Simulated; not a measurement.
# Si, 2 atoms: a single-point run on a GPU

Aim: a converged self-consistent solution for Si in a cell of 2 atoms, and what it costs in time.

Program: an electronic-structure code early development. Level of theory: run time, optics, PBE, PAW. These are calculated values, not measurements.

## 1. The starting structure

It takes space group R-3m (No. 166, trigonal). Conventional cell: a = 3.840 Å, b = 3.840 Å, c = 9.595 Å, α = 90.00°, β = 90.00°, γ = 120.00°. Si (site symmetry 3m) is surrounded by 4 Si at 2.36 to 2.40 Å.

Structure file:

```cif
data_structure
_symmetry_space_group_name_H-M 'R-3m:H'
_symmetry_Int_Tables_number 166
_cell_length_a 3.8403
_cell_length_b 3.8403
_cell_length_c 9.5949
_cell_angle_alpha 90.000
_cell_angle_beta 90.000
_cell_angle_gamma 120.000
_cell_volume 122.55
loop_
_atom_site_label
_atom_site_type_symbol
_atom_site_symmetry_multiplicity
_atom_site_Wyckoff_symbol
_atom_site_fract_x
_atom_site_fract_y
_atom_site_fract_z
_atom_site_occupancy
Si1 Si 6 c 0.00000 0.00000 0.37500 1
```

## 2. Running it

The input, input.yaml:

```yaml
crystal:
  lattice:
    - [0.0362066667, 2.7517066667, 2.7517066667]
    - [2.8603266667, 8.2913266667, 11.0068266667]
    - [2.7517066667, 2.7517066667, 0.0362066667]
  atoms:
    - { symbol: Si, position: [0.0000000000, 0.0000000000, 0.0000000000] }
    - { symbol: Si, position: [0.5000000000, 0.2500000000, 0.2500000000] }
kpoints:
  mp_grid: { grid: [6, 6, 6] }
hamiltonian:
  xc: pbe
  pseudopotentials: { kind: paw }
scf:
  occupations: { method: fixed }
output:
  optics:
    de: 0.02
    nscf_kmesh: { grid: [4, 4, 4] }
```

Run with:

```bash
$ dft run input --backend cuda --devices 0, --threads 11 --events-out ev
```

The run wrote its events to ev, one JSON record a line, each with the seconds since the start. This is an excerpt: events on set-up of hardware, phases and memory, routine notices, empty fields, the tables of k points, levels and occupations and some bookkeeping fields are left out, and numbers are rounded. The stream was stored slimmed: long arrays are kept only as their count, sum of squares and largest size, and of events that repeat many times not all were kept.

ev:

```text
{"event":"step_started","wall_s":0.039,"data":{"kind":"scf"}}
{"event":"scf_started","wall_s":0.265,"data":{"index":0,"role":"production"}}
{"event":"scf_iter","wall_s":0.509,"data":{"iter":1,"output_side_evaluated":false,"harris_foulkes_ev":-1271.766961,"e_count_term_ev":0.0,"delta":0.04574,"dr2_ev":0.778324,"dr2_onsite_ev":0.02449,"dr2_onsite_gated":true,"dr2_pauli_tau_gated":false,"ethr_ev":0.009787,"mixer_reset":false}}
{"event":"scf_iter","wall_s":0.544,"data":{"iter":2,"output_side_evaluated":false,"harris_foulkes_ev":-1271.614311,"e_count_term_ev":0.0,"abs_delta_harris_foulkes_plus_count_term_ev":0.15265,"delta":0.02035,"dr2_ev":0.134147,"dr2_onsite_ev":0.005515,"dr2_onsite_gated":true,"dr2_pauli_tau_gated":false,"band_drift_ev":0.364651,"ethr_ev":0.009729,"mixer_reset":false}}
{"event":"scf_iter","wall_s":0.644,"data":{"iter":3,"output_side_evaluated":false,"harris_foulkes_ev":-1271.593317,"e_count_term_ev":0.0,"abs_delta_harris_foulkes_plus_count_term_ev":0.02099,"delta":0.001421,"dr2_ev":0.0005122,"dr2_onsite_ev":4.119e-05,"dr2_onsite_gated":true,"dr2_pauli_tau_gated":false,"band_drift_ev":0.209262,"ethr_ev":5.919e-06,"mixer_reset":false,"period2_ratio":1.938092}}
{"event":"scf_iter","wall_s":0.687,"data":{"iter":4,"output_side_evaluated":false,"harris_foulkes_ev":-1271.59358,"e_count_term_ev":0.0,"abs_delta_harris_foulkes_plus_count_term_ev":0.0002632,"delta":0.0001532,"dr2_ev":5.552e-06,"dr2_onsite_ev":2.922e-07,"dr2_onsite_gated":true,"dr2_pauli_tau_gated":false,"band_drift_ev":0.003114,"ethr_ev":5.919e-06,"mixer_reset":false,"period2_ratio":1.087865}}
{"event":"scf_iter","wall_s":0.741,"data":{"iter":5,"output_side_evaluated":false,"harris_foulkes_ev":-1271.593592,"e_count_term_ev":0.0,"abs_delta_harris_foulkes_plus_count_term_ev":1.18e-05,"delta":2.588e-05,"dr2_ev":1.503e-07,"dr2_onsite_ev":2.308e-09,"dr2_onsite_gated":true,"dr2_pauli_tau_gated":false,"band_drift_ev":0.001154,"ethr_ev":6.94e-08,"mixer_reset":false,"period2_ratio":1.196704}}
{"event":"scf_iter","wall_s":0.791,"data":{"iter":6,"output_side_evaluated":false,"harris_foulkes_ev":-1271.593593,"e_count_term_ev":0.0,"abs_delta_harris_foulkes_plus_count_term_ev":2.147e-07,"delta":2.656e-06,"dr2_ev":4.318e-09,"dr2_onsite_ev":9.846e-12,"dr2_onsite_gated":true,"dr2_pauli_tau_gated":false,"band_drift_ev":0.0001375,"ethr_ev":1.879e-09,"mixer_reset":false,"period2_ratio":1.141903}}
{"event":"scf_iter","wall_s":0.839,"data":{"iter":7,"output_side_evaluated":false,"harris_foulkes_ev":-1271.593593,"e_count_term_ev":0.0,"abs_delta_harris_foulkes_plus_count_term_ev":1.324e-09,"delta":7.625e-07,"dr2_ev":1.366e-10,"dr2_onsite_ev":1.755e-12,"dr2_onsite_gated":true,"dr2_pauli_tau_gated":false,"band_drift_ev":6.213e-05,"ethr_ev":5.398e-11,"mixer_reset":false,"period2_ratio":1.014132}}
{"event":"scf_iter","wall_s":0.892,"data":{"iter":8,"free_energy_ev":-1271.593593,"output_side_evaluated":true,"harris_foulkes_ev":-1271.593593,"e_count_term_ev":0.0,"abs_delta_harris_foulkes_plus_count_term_ev":7.913e-11,"delta":6.405e-08,"dr2_ev":1.226e-12,"dr2_onsite_ev":0.0,"dr2_onsite_gated":true,"dr2_pauli_tau_gated":false,"band_drift_ev":6.531e-06,"ethr_ev":1.707e-12,"mixer_reset":false}}
{"event":"scf_done","wall_s":0.892,"data":{"n_iterations":8,"n_hpsi":8350,"n_hpsi_bands":0,"free_energy_ev":-1271.593593,"lagrangian_ev":-1271.593593,"components":{"e_band":8.106973,"e_kinetic":80.790741,"e_local":-50.309028,"e_nonlocal":45.378182,"e_hartree":15.238816,"e_xc":-112.564466,"e_vxc":-95.041883,"e_exx":0.0,"e_hubbard":0.0,"e_vhub":0.0,"e_paw":-1023.134509,"e_vpaw":-3.188746,"e_augmentation_tail":7.544e-05,"e_vtau":0.0,"e_constraint_dc":0.0,"e_ewald":-226.993403,"e_disp":0.0,"e_smearing":0.0,"e_veff_alias":0.0,"e_penalty":0.0},"n_electrons":8.0,"fermi_energy_ev":6.035573,"magnetization_mub":0.0,"absolute_magnetization_mub":0.0,"missing_band_search":"by_band_table","greatest_one_centre_occupation":{"electrons":0.622011,"limit":2.0,"site":1,"element":"Si","l":0},"post_processed":false,"stopped_at_budget":false,"ns_held":false,"mixing_algorithm":"MSR1","dielectric_reading":{"verdict":"not_negative","readings":[{"re":0.970391,"abs_im":0.0,"n_memories":3},{"re":0.874777,"abs_im":0.0,"n_memories":4},{"re":0.789496,"abs_im":0.0,"n_memories":5},{"re":0.87862,"abs_im":0.0,"n_memories":6}],"read_at":"this_close"}}}
{"event":"nscf","wall_s":0.899,"data":{"n_k":32,"n_bands":8,"n_guard_bands":0,"n_alloc":1,"k_batch":32,"real_solve":{"used":false,"reason":"centre_outside_group"}}}
{"event":"nscf","wall_s":1.309,"data":{"n_k":13,"n_bands":8,"n_guard_bands":0,"n_alloc":7,"k_batch":1}}
{"event":"optics/k_sum","wall_s":1.386,"data":{"summed":0,"total":13}}
{"event":"optics/k_sum","wall_s":3.662,"data":{"summed":13,"total":13}}
{"event":"finished","wall_s":4.126,"data":{"n_iterations":8,"converged":true,"free_energy_ev":-1271.593593,"memory":{"peak_rss_gib":1.464722}}}
{"event":"device_alloc_peak","wall_s":4.170,"data":{"alloc_peak_gib":[0.920789]}}
{"event":"step_finished","wall_s":4.170,"data":{"kind":"scf"}}
```

Wall time 4.8 s (1 × NVIDIA GB300 with 11 threads of Arm Neoverse V2 (Grace), host not shared); peak host memory 1.5 GiB. GPU memory at its peak: 0.92 GiB.

## 3. What the events give

Residual in the first SCF:

(pass, log10 dr2): (1, -0.1), (2, -0.9), (3, -3.3), (4, -5.3), (5, -6.8), (6, -8.4), (7, -9.9), (8, -11.9)

Time by stage:

```
       stage  seconds  share (%)
    start-up     0.27          6
   first SCF     0.63         15
all after it      3.3         79
```

## 4. Results

| quantity | value |
| --- | --- |
| time per pass of the first SCF | 0.078 s |
| free energy | -1271.5936 eV (-635.7968 eV/atom) |
| electrons solved for | 8 |
| SCF passes in all | 8 |
| wall time | 4.8 s (1 × NVIDIA GB300 with 11 threads of Arm Neoverse V2 (Grace), host not shared) |

In words: The largest share of the engine's clock (79 %) was the work after the first SCF. 
